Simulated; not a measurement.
# HgSe4: one candidate of a structure search, part 2 of 2

Where does this trial cell of HgSe4 go when cell and atoms are let free?

DFT PBE, scalar-relativistic, plane waves, PAW. The steps go on from the part before.

## Step 4: Final relaxation

The end of the coarse run is made exact in the group found at a tolerance of 0.06 Å and reduced to its primitive cell.

Contents of input.yaml:

```yaml
crystal:
  lattice:
    - [5.0955759221, 0.0, 0.0]
    - [0.0, 5.0955759221, 0.0]
    - [0.0, 0.0, 5.0955759221]
  atoms:
    - { symbol: Hg, position: [0.0, 0.0, 0.0] }
    - { symbol: Se, position: [0.3100786048, 0.3100786048, 0.3100786048] }
    - { symbol: Se, position: [0.6899213952, 0.6899213952, 0.3100786048] }
    - { symbol: Se, position: [0.3100786048, 0.6899213952, 0.6899213952] }
    - { symbol: Se, position: [0.6899213952, 0.3100786048, 0.6899213952] }
basis:
  ecutwfc: 420
kpoints:
  mp_grid: { grid: [8, 8, 8] }
hamiltonian:
  xc: pbe
scf:
  occupations: { method: gaussian, width: 0.1 }
output:
  forces: true
  stress: true
  eigenvalues: true
  write_density: true
  write_potential: true
  elf: true
  volumetric_format: npy
relax:
  adjacent_minimum: "off"
  f_tol: 0.01
  max_steps: 80
  cell: { stress_tol: 0.05 }
```

The run is started by

```console
> dft run input.yaml --threads 1 --pin off --max-ram 2048MiB --backend cpu --events-out ev --progress --plain --runs-dir out
```

Standard output (excerpt; [...] marks lines left out):

```text
Warning: RAYON_NUM_THREADS=1 ignored (pool sized by the plan → 1); use --threads N
[...]
Pseudopotentials: kind: paw
Pseudopotential: Hg, paw, valence charge 20, recommended cutoff 420 eV (normal), Hg.paw
Pseudopotential: Se, paw, valence charge 16, recommended cutoff 420 eV (normal), Se.paw
Functional definition: PBE
[...]
Crystal: 5 atoms, lattice volume = 132.306 Å³
Basis set: ecut = 420 eV, 2553 PW (Γ), exchange–correlation on 72×72×72 points (8 copies of the dense FFT grid, shifted against one another)
Bands: 51, of which v1, the nominal top of the filled ones, is band 42 counted from 1 (41 counted from 0)
Symmetry: 24 space group operations
Space group: P-43m (ITA 215), of the structure as read, at distance tolerance 5.1e-5 Å
k-points: 35 of 512 (time reversal used)
[...]
       -0.000000      -0.000000      -0.003587
  P = ⅓ Tr σ = -0.0036 GPa (-0.036 kbar)
--- Band table (eV; the first three rows and the last of 35) ---
[...]
--- Relaxed structure (3 steps of the walk, 3 accepted, 1 SCFs on fresh bases) ---
  F+E_penalty+E_count = -35686.96946692 eV   max|allowed force component| = 1.572e-3 eV/Å   (the final SCF, on the basis selected at the relaxed cell)
  cell:  # Å, volume = 132.8529 Å³
    - [5.102586535319364, -1.2839532962581571e-33, -1.2839532962581576e-34]
    - [-1.2839532962581571e-33, 5.102586535319364, -8.9876730738071e-33]
    - [1.2839532962581576e-34, -8.9876730738071e-33, 5.102586535319364]
  atoms:
    - { symbol: Hg, position: [9.042862482091265e-21, -1.3298327179549092e-22, -2.6596654359107005e-22] }
    - { symbol: Se, position: [0.3102133564008399, 0.3102133564008399, 0.3102133564008399] }
    - { symbol: Se, position: [0.6897866435991601, 0.6897866435991601, 0.3102133564008399] }
    - { symbol: Se, position: [0.3102133564008399, 0.6897866435991601, 0.6897866435991601] }
    - { symbol: Se, position: [0.6897866435991601, 0.3102133564008399, 0.6897866435991601] }
```

Run time: 1.8 min. Hardware: 1 thread of Arm Neoverse V1, shared host; peak memory 0.46 GiB.

Relaxation path:

| step | E - E(step 1) (eV/cell) | largest force component (eV/Å) | pressure (GPa) | volume (Å³) |
| --- | --- | --- | --- | --- |
| 1 | 0.0000 | 0.0021 | 0.16 | 132.31 |
| 2 | -0.0001 | 0.0069 | -0.09 | 133.09 |
| 3 | -0.0002 | 0.0016 | 0.00 | 132.85 |
| 4 | -0.0003 | 0.0016 | 0.00 | 132.85 |

Step 1 is the start. Step 4 repeats the geometry before it on a plane-wave basis chosen anew for that cell, so its energy need not be comparable with the rows above.

|  | before | after | change |
| --- | --- | --- | --- |
| a (Å) | 5.096 | 5.103 | +0.1 % |
| b (Å) | 5.096 | 5.103 | +0.1 % |
| c (Å) | 5.096 | 5.103 | +0.1 % |
| volume (Å³/atom) | 26.46 | 26.57 | +0.4 % |
| shortest distance (Å) | 2.737 | 2.739 | +0.1 % |
| space group (0.01 Å) | P-43m | P-43m | same |

Forces and stress were held to the start's 24 operations: a distortion of lower symmetry was not tested.

Density in a lattice plane of the grid's cell (edges 5.10 and 5.10 Å, at 0.310 of the third edge), which holds Se.

Ten even steps from '0' (0.03 e/Å³) to '9' (35.81 e/Å³):
```
000000000000000000000000
000000000000000000000000
000000000000000000000000
000000000000000011000000
000000000000000244200000
000000000000001499510000
000000000000001377410000
000000000000000122100000
000000000000000000000000
000000000000000000000000
000000000000000000000000
000000122100000000000000
000001477310000000000000
000001599410000000000000
000000244200000000000000
000000011000000000000000
000000000000000000000000
000000000000000000000000
000000000000000000000000
000000000000000000000000
```
Columns run along the first of these edges and rows up along the second, over one cell in 24 and 20 even steps from the bottom left corner. Atoms in the plane (fractional): Se at (0.31, 0.31), Se at (0.69, 0.69).

ELF in the same plane.

Ten even steps from '0' (0.03) to '9' (0.81):
```
111100000000135666543211
111000000012578898875321
110000000025899999987642
100000000137999988899763
200000000147999744689875
200000000147997422479985
200000001136897523589985
100122332235788766899984
001356665544578889999862
013689998765556789998631
026899998887544556665310
148999866788753223322100
258998532579863110000000
258997422479974100000000
257898644799974100000000
136799888999973100000000
124678999999852000000001
112357889887521000000011
111234566653100000000111
111111222110001122211111
```
Columns run along the first of these edges and rows up along the second, over one cell in 24 and 20 even steps from the bottom left corner. Atoms in the plane (fractional): Se at (0.31, 0.31), Se at (0.69, 0.69).

Both are smooth fields of the valence electrons: close to the nuclei they are not physical.

Maxima of ELF outside the ion cores: 0.83 beside Se, off the lines to its neighbours, 0.9 Å from Se.

## Step 5: Results

What follows sums up all 2 parts. Changes of volume or cell count from the first structure of part 1.

| quantity | value |
| --- | --- |
| symmetry at the end (tolerance 0.05 Å) | space group P-43m (No. 215) |
| conventional cell | a = 5.103 Å, b = 5.103 Å, c = 5.103 Å, α = 90.00°, β = 90.00°, γ = 90.00° |
| volume | 26.57 Å³/atom |
| energy over the elements | +0.56 eV/atom |
| gap on the mesh | none (metal) |

**Reading.** The space group P-43m (No. 215) is kept, and the volume per atom shrinks by 13.1 % from the first guess. The formation energy is positive, so the separate elements lie lower. No finished test with a distortion of lower symmetry is shown, so the end may be a saddle point. The runs treat Hg without spin-orbit coupling.
